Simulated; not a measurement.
# LiHgS: which structure is lowest, part 3 of 4

Aim: relax 2 candidate structures of LiHgS by the same steps and rank them by energy.

DFT PBE, scalar-relativistic, plane waves, PAW. The steps go on from the part before.

### 7 Full relaxation (candidate B)

input.yaml reads:

```yaml
crystal:
  lattice:
    - [4.6923201568, 0.0, 0.0]
    - [-2.3461600785, 4.0636684585, 0.0]
    - [0.0, 0.0, 5.8997988432]
  atoms:
    - { symbol: Li, position: [0.0, 0.0, 0.0] }
    - { symbol: Li, position: [0.0, 0.0, 0.5] }
    - { symbol: Hg, position: [0.3333333333, 0.6666666667, 0.25] }
    - { symbol: Hg, position: [0.6666666667, 0.3333333333, 0.75] }
    - { symbol: S, position: [0.3333333333, 0.6666666667, 0.75] }
    - { symbol: S, position: [0.6666666667, 0.3333333333, 0.25] }
basis:
  ecutwfc: 420
kpoints:
  mp_grid: { grid: [12, 12, 6] }
hamiltonian:
  xc: pbe
scf:
  occupations: { method: gaussian, width: 0.1 }
output:
  forces: true
  stress: true
  eigenvalues: true
relax:
  adjacent_minimum: "off"
  f_tol: 0.01
  max_steps: 80
  cell: { stress_tol: 0.05 }
```

On the command line:

```
$ dft run input.yaml --threads 1 --pin off --max-ram 2560MiB --backend cpu --events-out ev --progress --plain --runs-dir out
```

Output:

```text
Warning: RAYON_NUM_THREADS=1 ignored (pool sized by the plan → 1); use --threads N
Engine: dft, x86_64-unknown-linux-gnu
Pseudopotentials: kind: paw
Pseudopotential: Li, paw, valence charge 3, recommended cutoff 420 eV (normal), Li.paw
Pseudopotential: Hg, paw, valence charge 20, recommended cutoff 420 eV (normal), Hg.paw
Pseudopotential: S, paw, valence charge 6, recommended cutoff 420 eV (normal), S.paw
Functional definition: PBE
  parameter kappa = 0.804
  parameter beta = 0.06672455060314922
  exchange = pbe_x(kappa = kappa, mu = beta*pi^2/3)
  correlation = pbe_c(beta = beta)
Crystal: 6 atoms, lattice volume = 112.498 Å³
Basis set: ecut = 420 eV, 2197 PW (Γ), exchange–correlation on 64×64×80 points (8 copies of the dense FFT grid, shifted against one another)
Bands: 35, of which v1, the nominal top of the filled ones, is band 29 counted from 1 (28 counted from 0)
Symmetry: 24 space group operations
Space group: P63/mmc (ITA 194), of the structure as read, at distance tolerance 4.8e-5 Å
k-points: 76 of 864
Non-local potential: Li, projectors of the file, l = 0: 3, l = 1: 2, l = 2: 1
Non-local potential: Hg, projectors of the file, l = 0: 3, l = 1: 2, l = 2: 2, l = 3: 1
Non-local potential: S, projectors of the file, l = 0: 2, l = 1: 2, l = 2: 2
PAW form: soft (Blöchl's): semilocal exchange-correlation on the pseudo side does not see the compensation charge
PAW one-centre angular grid: Li, 110 points (default); XC on 64 Gauss nodes
PAW one-centre angular grid: Hg, 590 points (default); XC on 64 Gauss nodes
PAW one-centre angular grid: S, 110 points (default); XC on 64 Gauss nodes
Initial density: superposition of atomic densities (neutral atoms: chi_scale 0, normalization atom), corrected by the library's trained network
Initial wavefunctions: pseudopotential atomic-orbital guess
Functional: x = pbe(κ = 0.804, μ = 0.2195149727645171), c = pbe(β = 0.06672455060314922)
SCF iter   1: F=—  HF=-29841.950292 eV  |F-HF|=—  |Δ(HF+E_count)|=         —  Δρ=2.88e-3  dr2=1.02e-2  ethr=1.77e-3  ⟨swp⟩=6.3  Hψ=10208  notcnv=0
preconditioner: auto → Kerker (q_TF=auto, 2.443 Å⁻¹)  [metal: Δε(μ)=0.015 eV  Ē_g=9.342 eV  σ=0.100 eV  W_gap=0.08  n_scr=22 (ndim 8)  ℏωp=21.6 eV  f_vac=0.000  D(μ)=2.86/eV (n_scr^D=22)]
SCF iter   2: F=—  HF=-29841.950292 eV  |F-HF|=—  |Δ(HF+E_count)|=   2.80e-7  Δρ=1.67e-3  dr2=4.19e-3  ethr=1.75e-5  ⟨swp⟩=2.7  Hψ=4443  notcnv=0  defer=1
SCF iter   3: F=—  HF=-29841.949460 eV  |F-HF|=—  |Δ(HF+E_count)|=   8.32e-4  Δρ=3.68e-4  dr2=3.71e-4  ethr=7.23e-6  ⟨swp⟩=2.0  Hψ=4016  notcnv=0  defer=1
SCF iter   4: F=—  HF=-29841.949401 eV  |F-HF|=—  |Δ(HF+E_count)|=   5.93e-5  Δρ=1.59e-4  dr2=7.37e-5  ethr=6.40e-7  ⟨swp⟩=2.0  Hψ=3040  notcnv=0  defer=1
SCF iter   5: F=—  HF=-29841.949447 eV  |F-HF|=—  |Δ(HF+E_count)|=   4.57e-5  Δρ=4.62e-5  dr2=2.93e-6  ethr=1.27e-7  ⟨swp⟩=2.0  Hψ=3127  notcnv=0  defer=2
SCF iter   6: F=—  HF=-29841.949447 eV  |F-HF|=—  |Δ(HF+E_count)|=   4.97e-7  Δρ=1.04e-5  dr2=1.19e-7  ethr=5.05e-9  ⟨swp⟩=2.4  Hψ=3756  notcnv=0  defer=2
SCF iter   7: F=-29841.949447 eV  HF=-29841.949447 eV  |F-HF|=2.43e-9  |Δ(HF+E_count)|=   6.49e-8  Δρ=2.54e-6  dr2=8.58e-9  ethr=1.72e-10  ⟨swp⟩=8.2  Hψ=10372  notcnv=0
SCF 1 converged in 7 iterations: F = -29841.949447 eV  dr2 = 8.58e-9
relax step   1: F+E_penalty+E_count = -29841.94944721 eV  Δ(F+E_penalty+E_count) = +0.000e0 eV  max|allowed force component| = 2.251e-16 eV/Å  Δτ_max = 0.0000 Å  P = +3.391 GPa  Ω = 112.498 Å³  (7 SCF iters, dr2 threshold 1.00e-7 eV, accepted)
Crystal: 6 atoms, lattice volume = 122.648 Å³
Basis set: ecut = 420 eV, 2367 PW (Γ), exchange–correlation on 64×64×80 points (8 copies of the dense FFT grid, shifted against one another)
Initial density: handed on by an earlier stage of this run
Initial wavefunctions: those handed on with the density
iter 1 solved again at ethr=4.74e-5 eV; its pass at ethr=3.10e-3 eV (dr2=2.75e-2 eV) is discarded
SCF iter   1: F=—  HF=-29842.066854 eV  |F-HF|=—  |Δ(HF+E_count)|=         —  Δρ=3.14e-3  dr2=2.82e-2  ethr=4.74e-5  ⟨swp⟩=2.2  Hψ=13851  notcnv=0
preconditioner: auto → Kerker (q_TF=auto, 2.408 Å⁻¹)  [metal: Δε(μ)=0.014 eV  Ē_g=9.093 eV  σ=0.100 eV  W_gap=0.08  n_scr=22 (ndim 8)  ℏωp=20.7 eV  f_vac=0.000  D(μ)=3.17/eV (n_scr^D=22)]
SCF iter   2: F=—  HF=-29842.061368 eV  |F-HF|=—  |Δ(HF+E_count)|=   5.49e-3  Δρ=1.90e-3  dr2=1.26e-2  ethr=4.74e-5  ⟨swp⟩=1.1  Hψ=2666  notcnv=0
SCF iter   3: F=—  HF=-29842.057066 eV  |F-HF|=—  |Δ(HF+E_count)|=   4.30e-3  Δρ=6.47e-4  dr2=1.74e-3  ethr=2.18e-5  ⟨swp⟩=1.7  Hψ=3033  notcnv=0
SCF iter   4: F=—  HF=-29842.056462 eV  |F-HF|=—  |Δ(HF+E_count)|=   6.04e-4  Δρ=3.04e-4  dr2=1.54e-4  ethr=3.01e-6  ⟨swp⟩=2.7  Hψ=4182  notcnv=0
SCF iter   5: F=—  HF=-29842.056419 eV  |F-HF|=—  |Δ(HF+E_count)|=   4.28e-5  Δρ=8.72e-5  dr2=8.40e-6  ethr=2.65e-7  ⟨swp⟩=2.7  Hψ=4866  notcnv=0
SCF iter   6: F=-29842.056424 eV  HF=-29842.056424 eV  |F-HF|=2.11e-7  |Δ(HF+E_count)|=   4.09e-6  Δρ=2.24e-5  dr2=5.00e-7  ethr=1.03e-9  ⟨swp⟩=4.2  Hψ=12807  notcnv=0
SCF 2 converged in 6 iterations: F = -29842.056424 eV  dr2 = 5.00e-7
relax step   2: F+E_penalty+E_count = -29842.05642373 eV  Δ(F+E_penalty+E_count) = -1.070e-1 eV  max|allowed force component| = 1.634e-16 eV/Å  Δτ_max = 0.0000 Å  P = -0.432 GPa  Ω = 122.648 Å³  energy of the carried Pulay correction = -1.555e-3 eV  (6 SCF iters, dr2 threshold 6.00e-7 eV, accepted)
Crystal: 6 atoms, lattice volume = 122.955 Å³
Basis set: ecut = 420 eV, 2391 PW (Γ), exchange–correlation on 64×64×80 points (8 copies of the dense FFT grid, shifted against one another)
iter 1 solved again at ethr=2.36e-6 eV; its pass at ethr=3.10e-3 eV (dr2=1.37e-3 eV) is discarded
SCF iter   1: F=—  HF=-29842.078335 eV  |F-HF|=—  |Δ(HF+E_count)|=         —  Δρ=1.23e-3  dr2=1.34e-3  ethr=2.36e-6  ⟨swp⟩=1.6  Hψ=13933  notcnv=0
preconditioner: auto → Kerker (q_TF=auto, 2.407 Å⁻¹)  [metal: Δε(μ)=0.010 eV  Ē_g=9.045 eV  σ=0.100 eV  W_gap=0.05  n_scr=22 (ndim 8)  ℏωp=20.6 eV  f_vac=0.000  D(μ)=3.22/eV (n_scr^D=22)]
SCF iter   2: F=—  HF=-29842.078125 eV  |F-HF|=—  |Δ(HF+E_count)|=   2.10e-4  Δρ=6.72e-4  dr2=3.76e-4  ethr=2.31e-6  ⟨swp⟩=1.2  Hψ=2682  notcnv=0
SCF iter   3: F=—  HF=-29842.078056 eV  |F-HF|=—  |Δ(HF+E_count)|=   6.88e-5  Δρ=7.46e-5  dr2=7.39e-6  ethr=6.48e-7  ⟨swp⟩=2.0  Hψ=4106  notcnv=0
SCF iter   4: F=—  HF=-29842.078056 eV  |F-HF|=—  |Δ(HF+E_count)|=   1.06e-7  Δρ=2.52e-5  dr2=8.51e-7  ethr=1.03e-9  ⟨swp⟩=6.3  Hψ=11876  notcnv=0
SCF iter   5: F=-29842.078056 eV  HF=-29842.078056 eV  |F-HF|=2.69e-10  |Δ(HF+E_count)|=   1.47e-7  Δρ=6.25e-6  dr2=6.63e-8  ethr=1.03e-9  ⟨swp⟩=4.7  Hψ=8892  notcnv=0
SCF 3 converged in 5 iterations: F = -29842.078056 eV  dr2 = 6.63e-8
relax step   3: F+E_penalty+E_count = -29842.07805623 eV  Δ(F+E_penalty+E_count) = -2.163e-2 eV  max|allowed force component| = 1.850e-16 eV/Å  Δτ_max = 0.0000 Å  P = -0.247 GPa  Ω = 122.955 Å³  energy of the carried Pulay correction = -1.570e-3 eV  (5 SCF iters, dr2 threshold 6.00e-7 eV, accepted)
[... 10 lines left out ...]
relax step   4: F+E_penalty+E_count = -29842.10031008 eV  Δ(F+E_penalty+E_count) = -2.225e-2 eV  max|allowed force component| = 2.190e-16 eV/Å  Δτ_max = 0.0000 Å  P = +0.353 GPa  Ω = 124.091 Å³  energy of the carried Pulay correction = -1.650e-3 eV  (5 SCF iters, dr2 threshold 6.00e-7 eV, accepted)
[... 9 lines left out ...]
relax step   5: F+E_penalty+E_count = -29842.10212047 eV  Δ(F+E_penalty+E_count) = -1.810e-3 eV  max|allowed force component| = 2.498e-16 eV/Å  Δτ_max = 0.0000 Å  P = +0.013 GPa  Ω = 124.459 Å³  energy of the carried Pulay correction = -1.722e-3 eV  (5 SCF iters, dr2 threshold 6.00e-7 eV, accepted)
[... 9 lines left out ...]
relax step   6: F+E_penalty+E_count = -29842.10219240 eV  Δ(F+E_penalty+E_count) = -7.193e-5 eV  max|allowed force component| = 8.789e-17 eV/Å  Δτ_max = 0.0000 Å  P = -0.003 GPa  Ω = 124.658 Å³  energy of the carried Pulay correction = -1.747e-3 eV  (5 SCF iters, dr2 threshold 1.78e-8 eV, accepted)
[... 11 lines left out ...]
relax step   7: F+E_penalty+E_count = -29842.10515887 eV  Δ(F+E_penalty+E_count) = -2.966e-3 eV  max|allowed force component| = 1.388e-16 eV/Å  Δτ_max = 0.0000 Å  P = +0.033 GPa  Ω = 124.658 Å³  stress off target by 1.09e-1 GPa  SCF on the basis re-selected at this cell (its energy is not comparable with the rows above)  (7 SCF iters)
[... 10 lines left out ...]
relax step   8: F+E_penalty+E_count = -29842.10527805 eV  Δ(F+E_penalty+E_count) = -1.192e-4 eV  max|allowed force component| = 3.917e-16 eV/Å  Δτ_max = 0.0000 Å  P = +0.006 GPa  Ω = 124.935 Å³  energy of the carried Pulay correction = -3.684e-5 eV  (5 SCF iters, dr2 threshold 2.98e-8 eV, accepted)
iter 1 solved again at ethr=6.41e-8 eV; its pass at ethr=3.10e-3 eV (dr2=3.72e-5 eV) is discarded
SCF iter   1: F=—  HF=-29842.105032 eV  |F-HF|=—  |Δ(HF+E_count)|=         —  Δρ=1.08e-4  dr2=3.13e-7  ethr=6.41e-8  ⟨swp⟩=3.0  Hψ=17324  notcnv=0
preconditioner: auto → Kerker (q_TF=auto, 2.401 Å⁻¹)  [metal: Δε(μ)=0.022 eV  Ē_g=9.057 eV  σ=0.100 eV  W_gap=0.12  n_scr=22 (ndim 8)  ℏωp=20.5 eV  f_vac=0.000  D(μ)=2.77/eV (n_scr^D=22)]
SCF iter   2: F=—  HF=-29842.105254 eV  |F-HF|=—  |Δ(HF+E_count)|=   2.22e-4  Δρ=5.45e-5  dr2=8.29e-8  ethr=5.40e-10  ⟨swp⟩=2.0  Hψ=4269  notcnv=0
SCF iter   3: F=—  HF=-29842.105312 eV  |F-HF|=—  |Δ(HF+E_count)|=   5.76e-5  Δρ=7.19e-7  dr2=1.44e-9  ethr=1.43e-10  ⟨swp⟩=2.0  Hψ=4261  notcnv=0
SCF iter   4: F=—  HF=-29842.105312 eV  |F-HF|=—  |Δ(HF+E_count)|=  7.28e-12  Δρ=4.01e-7  dr2=5.34e-10  ethr=2.48e-12  ⟨swp⟩=1.2  Hψ=2692  notcnv=0
SCF iter   5: F=-29842.105312 eV  HF=-29842.105312 eV  |F-HF|=1.46e-11  |Δ(HF+E_count)|=  8.37e-11  Δρ=1.23e-7  dr2=1.96e-11  ethr=1.00e-12  ⟨swp⟩=3.0  Hψ=9540  notcnv=0
SCF 9 converged in 5 iterations: F = -29842.105312 eV  dr2 = 1.96e-11
relax step   9: F+E_penalty+E_count = -29842.10531155 eV  Δ(F+E_penalty+E_count) = -3.349e-5 eV  max|allowed force component| = 2.776e-16 eV/Å  Δτ_max = 0.0000 Å  P = +0.005 GPa  Ω = 124.935 Å³  stress off target by 2.23e-2 GPa  SCF on the basis re-selected at this cell (its energy is not comparable with the rows above)  (5 SCF iters)
basis re-selected at this cell: Δ(F+E_penalty+E_count) = -3.349e-5 eV, ΔP = -0.000 GPa vs the last step (what re-selecting the basis moved, of the pressure what is left beyond the Pulay correction that the steps carried, after the strain that the cell walked since its last selection, with what the two solves' SCF thresholds leave and, on support functions, any second-order correction that the steps lacked; it is no measure of the basis error at this ecutwfc). This SCF's stress stands 2.23e-2 GPa from its target on what of the cell is left free (relax.cell.stress_tol is 5.00e-2 GPa) and its largest allowed force component is 2.78e-16 eV/Å (relax.f_tol is 1.00e-2 eV/Å): within both
SCF converged after 5 iterations
Free energy (F): -29842.105312 eV
Harris-Foulkes:  -29842.105312 eV  (|F-HF|=1.46e-11)
Internal energy: -29842.091477 eV  (E = F + TS)
E sigma→0 (E₀):  -29842.098394 eV
Entropy (-TS):   -0.013835 eV (-2.306 meV/atom)
Fermi energy:    8.330895 eV
--- Per-component energies (eV) ---
  E_band       = -1166.208302
  E_kinetic    = 1460.431646
  E_local      = -7173.416547  (includes V_loc(G=0)·N_el)
  E_nonlocal   = 135.931536
  E_hartree    = 3027.659684
  E_xc         = -655.391517
  E_vxc        = -725.589047  (∫ρ·V_xc dr)
  E_paw        = -21131.433971  (= ΣΔE_a)
  E_vpaw       = -918.887009  (= ΣTr[D̂ρ^β])
  E_aug_tail   = 0.001807  (compensation charges beyond the density's cutoff)
  E_ewald      = -5505.874115
  E_smearing   = -0.013835  (= −TS)
  E_closure    = 0.000000  (closes the sum)
  Σ components = -29842.105312   (vs F -29842.105312, Δ=0.00e0)
--- Forces (eV/Å), atoms counted from 1 ---
  atom   1  Li     0.00000000     0.00000000    -0.00000000
  atom   2  Li    -0.00000000     0.00000000     0.00000000
  atom   3  Hg     0.00000000    -0.00000000    -0.00000000
  atom   4  Hg    -0.00000000     0.00000000     0.00000000
  atom   5  S      0.00000000    -0.00000000    -0.00000000
  atom   6  S     -0.00000000     0.00000000     0.00000000
  max |Σ_I F_I| component: 3.70e-17 eV/Å
--- Stress (GPa, compression-positive) ---
       -0.003334       0.000000       0.000000
       -0.000000      -0.003334       0.000000
        0.000000       0.000000       0.022261
  P = ⅓ Tr σ = 0.0052 GPa (0.052 kbar)
--- Band table (eV; the first three rows and the last of 76) ---
  k-point 0: bands = ["-106.6653", "-106.6653", "-55.1305", "-55.1305", "-55.1304", "-55.1304", "-55.0880", "-55.0876", "-39.3142", "-39.3118", "-5.0445", "-4.6087", "0.8100", "0.8100", "0.8281", "0.8281", "1.3696", "1.3696", "1.4455", "1.5304", "1.5304", "1.9104", "3.7950", "5.3300", "5.5058", "6.0155", "6.0155", "6.4229", "6.5614", "6.5614", "10.7305", "10.7305", "12.5565", "12.5565", "13.0800"]
  k-point 1: bands = ["-106.6653", "-106.6653", "-55.1305", "-55.1305", "-55.1304", "-55.1304", "-55.0880", "-55.0877", "-39.3141", "-39.3119", "-5.0135", "-4.6352", "0.8057", "0.8057", "0.8221", "0.8221", "1.3859", "1.3859", "1.4295", "1.5244", "1.5244", "1.7841", "3.9044", "5.0431", "5.7573", "6.0572", "6.0572", "6.5324", "6.5324", "6.7828", "10.7454", "10.7454", "12.1213", "12.1213", "12.6572"]
  k-point 2: bands = ["-106.6653", "-106.6653", "-55.1305", "-55.1305", "-55.1304", "-55.1304", "-55.0879", "-55.0877", "-39.3136", "-39.3124", "-4.9297", "-4.7102", "0.7989", "0.7989", "0.8091", "0.8091", "1.4059", "1.4256", "1.4256", "1.5048", "1.5048", "1.5678", "4.1044", "4.6381", "6.1688", "6.1688", "6.4137", "6.4460", "6.4460", "7.2283", "10.8345", "10.8345", "11.5188", "11.5188", "12.0923"]
  k-point 75: bands = ["-106.6653", "-106.6653", "-55.1305", "-55.1305", "-55.1305", "-55.1305", "-55.0878", "-55.0878", "-39.3130", "-39.3130", "-4.5017", "-4.5017", "1.1315", "1.1315", "1.1448", "1.1448", "1.1992", "1.1992", "1.3782", "1.3782", "1.6717", "1.6717", "2.5567", "2.5567", "4.0365", "4.0365", "6.6001", "6.6001", "9.8746", "9.8746", "9.8749", "9.8749", "11.9274", "11.9274", "13.1155"]
--- Relaxed structure (7 steps of the walk, 7 accepted, 2 SCFs on fresh bases) ---
  F+E_penalty+E_count = -29842.10531155 eV   max|allowed force component| = 2.776e-16 eV/Å   (the final SCF, on the basis selected at the relaxed cell)
  cell:  # Å, volume = 124.9354 Å³
    - [4.688062656639134, 5.7682609848402786e-11, 0.0]
    - [-2.3440313283695215, 4.059981355153813, 0.0]
    - [0.0, 0.0, 6.563991192901376]
  atoms:
    - { symbol: Li, position: [-5.119168971418646e-34, 7.615932392585871e-34, -3.627110376647328e-36] }
    - { symbol: Li, position: [-4.72092999104414e-34, -4.8052123126694413e-35, 0.5000000000000001] }
    - { symbol: Hg, position: [0.3333333333333333, 0.6666666666666666, 0.25000000000000006] }
    - { symbol: Hg, position: [0.6666666666666667, 0.3333333333333333, 0.7500000000000001] }
    - { symbol: S, position: [0.3333333333333333, 0.6666666666666666, 0.7500000000000001] }
    - { symbol: S, position: [0.6666666666666667, 0.3333333333333333, 0.25000000000000006] }
```

It took 64 s on 1 thread of Intel Xeon 6975P-C (Granite Rapids), shared host; peak memory 0.62 GiB.

Relaxation path:

| step | energy from step 1 (eV/cell) | largest force component (eV/Å) | pressure (GPa) | volume (Å³) |
| --- | --- | --- | --- | --- |
| 1 | 0.0000 | 0.0000 | 3.39 | 112.50 |
| 2 | -0.1070 | 0.0000 | -0.43 | 122.65 |
| 3 | -0.1286 | 0.0000 | -0.25 | 122.96 |
| 4 | -0.1509 | 0.0000 | 0.35 | 124.09 |
| 5 | -0.1527 | 0.0000 | 0.01 | 124.46 |
| 6 | -0.1527 | 0.0000 | 0.00 | 124.66 |
| 7 | -0.1557 | 0.0000 | 0.03 | 124.66 |
| 8 | -0.1558 | 0.0000 | 0.01 | 124.94 |
| 9 | -0.1559 | 0.0000 | 0.01 | 124.94 |

Step 1 is the start. Steps 7, 9 each repeat the geometry before them on a plane-wave basis chosen anew, so the energy can jump there without any move.

|  | before | after | change |
| --- | --- | --- | --- |
| a (Å) | 4.692 | 4.688 | -0.1 % |
| b (Å) | 4.692 | 4.688 | -0.1 % |
| c (Å) | 5.900 | 6.564 | +11.3 % |
| volume (Å³/atom) | 18.75 | 20.82 | +11.1 % |
| shortest distance (Å) | 2.709 | 2.707 | -0.1 % |
| space group (0.01 Å) | P6_3/mmc | P6_3/mmc | same |

The run keeps the 24 symmetry operations of the start, so it could not have lowered the symmetry.

(Part 3 of 4 ends here.)
